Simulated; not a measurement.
# Co: one candidate structure

Aim: relax Co from this start, alpha-boron type (R-3m, No. 166), and see where it ends.

Computed with an electronic-structure code (DFT PBE, scalar-relativistic, plane waves, PAW, unless a step's input says otherwise).

## 1. Starting point

The structure is trigonal, space group R-3m (No. 166). The conventional cell has a = 5.724 Å, b = 5.724 Å, c = 14.642 Å, α = 90.00°, β = 90.00°, γ = 120.00°. Co (site symmetry m) has 6 Co at 1.94 to 2.10 Å as nearest neighbours. Co (site symmetry m) has 7 Co at 2.08 to 2.34 Å as nearest neighbours.

Coordinates:

```
Co
1.0
     2.86183    1.65228    4.88058
    -2.86183    1.65228    4.88058
     0.00000   -3.30456    4.88058
Co
12
Direct
  0.01019 0.65361 0.01019
  0.01019 0.01019 0.65361
  0.65361 0.01019 0.01019
  0.98981 0.34639 0.98981
  0.34639 0.98981 0.98981
  0.98981 0.98981 0.34639
  0.22118 0.63060 0.22118
  0.22118 0.22118 0.63060
  0.63060 0.22118 0.22118
  0.77882 0.36940 0.77882
  0.36940 0.77882 0.77882
  0.77882 0.77882 0.36940
```

## 2. Quick check of gap, pressure and forces

input.yaml

```yaml
crystal:
  lattice:
    - [2.8618342082, 1.6522807505, 4.8805782458]
    - [-2.8618342082, 1.6522807505, 4.8805782458]
    - [0.0, -3.3045615009, 4.8805782458]
  atoms:
    - { symbol: Co, position: [0.01019, 0.65361, 0.01019], spin: 3.0 }
    - { symbol: Co, position: [0.01019, 0.01019, 0.65361], spin: 3.0 }
    - { symbol: Co, position: [0.65361, 0.01019, 0.01019], spin: 3.0 }
    - { symbol: Co, position: [0.98981, 0.34639, 0.98981], spin: 3.0 }
    - { symbol: Co, position: [0.34639, 0.98981, 0.98981], spin: 3.0 }
    - { symbol: Co, position: [0.98981, 0.98981, 0.34639], spin: 3.0 }
    - { symbol: Co, position: [0.22118, 0.6306, 0.22118], spin: 3.0 }
    - { symbol: Co, position: [0.22118, 0.22118, 0.6306], spin: 3.0 }
    - { symbol: Co, position: [0.6306, 0.22118, 0.22118], spin: 3.0 }
    - { symbol: Co, position: [0.77882, 0.3694, 0.77882], spin: 3.0 }
    - { symbol: Co, position: [0.3694, 0.77882, 0.77882], spin: 3.0 }
    - { symbol: Co, position: [0.77882, 0.77882, 0.3694], spin: 3.0 }
basis:
  ecutwfc: 420
kpoints:
  mp_grid: { grid: [6, 6, 6] }
hamiltonian:
  xc: pbe
scf:
  occupations: { method: gaussian, width: 0.1 }
  lower_state_search: "off"
output:
  forces: true
  stress: true
  eigenvalues: true
  populations: true
magnetization:
  spin_polarized: true
```

Standard output (excerpt; [...] marks lines left out):

```text
[...]
SCF converged after 24 iterations
Magnetization: 5.8125 μB (104.9062 up, 99.0938 down)
Absolute magnetization: 6.0950 μB (∫|ρ↑−ρ↓|, with the PAW one-centre terms)
Spin contamination: 0.0631 ħ² per cell (⟨S²⟩ above its minimum at these occupations)
[...]
Free energy (F): -61493.954950 eV
[...]
E sigma→0 (E₀):  -61493.910990 eV
Entropy (-TS):   -0.087920 eV (-7.327 meV/atom)
Fermi energy:    17.314594 eV
[...]
--- Forces (eV/Å), atoms counted from 1 ---
  atom   1  Co     3.13859594    -1.81206921    -2.20936872
  atom   2  Co     0.00000000     3.62413842    -2.20936872
  atom   3  Co    -3.13859594    -1.81206921    -2.20936872
[...]
--- Stress (GPa, compression-positive) ---
       63.092586       0.000000      -0.000000
        0.000000      63.092586       0.000000
       -0.000000       0.000000      67.670928
  P = ⅓ Tr σ = 64.6187 GPa (646.187 kbar)
--- Band table (eV; the first three rows and the last of 64) ---
[...]
--- Löwdin populations: 12 sites ---
  site symbol       q [e]    m [muB]
     0     Co     16.8006     0.3674
     1     Co     16.8006     0.3674
     2     Co     16.8006     0.3674
     3     Co     16.8006     0.3674
     4     Co     16.8006     0.3674
     5     Co     16.8006     0.3674
     6     Co     16.8218     0.6244
     7     Co     16.8218     0.6244
     8     Co     16.8218     0.6244
     9     Co     16.8218     0.6244
    10     Co     16.8218     0.6244
    11     Co     16.8218     0.6244
  spilling = 0.011106 (of n_electrons = 204.000000)
```

Wall time 55 s (4 threads of an x86-64 CPU, shared host); peak memory 1.3 GiB.

By site:

```
atom  moment in the atom's sphere (μB)  Löwdin electrons
 Co1                              0.35             16.80
 Co2                              0.35             16.80
 Co3                              0.35             16.80
 Co4                              0.35             16.80
 Co5                              0.35             16.80
 Co6                              0.35             16.80
 Co7                              0.61             16.82
 Co8                              0.61             16.82
 Co9                              0.61             16.82
Co10                              0.61             16.82
Co11                              0.61             16.82
Co12                              0.61             16.82
```

The Löwdin counts miss 2.27 of the 204 electrons, which the atomic orbitals do not span, so they are no charges.

Read-out: pressure 64.6 GPa, largest force 6.20 eV/Å, gap on this mesh none (metal). Stress or forces are large, so a loose relaxation on a coarse mesh comes first.

[end of part 1 of 3]
